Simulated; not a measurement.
Crystal: RaF2.

```
Ra F
1.0
     0.00000    3.18400    3.18400
     3.18400    0.00000    3.18400
     3.18400    3.18400    0.00000
Ra F
1 2
Direct
  0.00000 0.00000 0.00000
  0.75000 0.75000 0.75000
  0.25000 0.25000 0.25000
```

| Quantity | Value |
| --- | --- |
| Program | unnamed code |
| Task | relaxation of cell and atoms |
| Functional | PBE |
| Potentials or basis | built-in PAW earlier set |
| Cutoff | 540 eV (not typed: the program's choice for these potentials) |
| k mesh | 7 × 7 × 7 |
| Occupations | fermi-dirac, width 0.05 eV |
| Spin | no spin polarisation |

At the start: volume 21.52 Å³/atom.

Question: How do energy, volume and symmetry change on relaxing?

Answer: It ends after 4 steps and the volume is 22.29 Å³/atom (+3.6 %); space group Fm-3m (No. 225, to 0.05 Å).

Step by step:
| step | energy change (eV) | largest force (eV/Å) | volume (Å³) |
| --- | --- | --- | --- |
| 1 | 0.0000 | 0.0000 | 64.56 |
| 2 | -0.0126 | 0.0000 | 67.06 |
| 3 | -0.0128 | 0.0000 | 66.88 |
| 4 | -0.0130 | 0.0000 | 66.88 |

Final structure:
```
Ra F
1.0
     0.00000    3.22168    3.22168
     3.22168    0.00000    3.22168
     3.22168    3.22168    0.00000
Ra F
1 2
Direct
  0.00000 0.00000 0.00000
  0.75000 0.75000 0.75000
  0.25000 0.25000 0.25000
```

Caveat: the plane-wave basis is chosen anew once the cell has moved, so the energies of steps on either side of that aren't comparable.

Timing: the PBE cell relaxation behind this (3 atoms in its input) needed 11 s of wall time on 2 threads of Arm Neoverse V1, with a peak memory of 0.46 GiB. Command: `dft run input.yaml --threads 2 --pin off --max-ram 5632MiB --backend cpu --events-out ev --progress --plain --runs-dir out`. The host was shared, so the time is rough. The program was a development build.
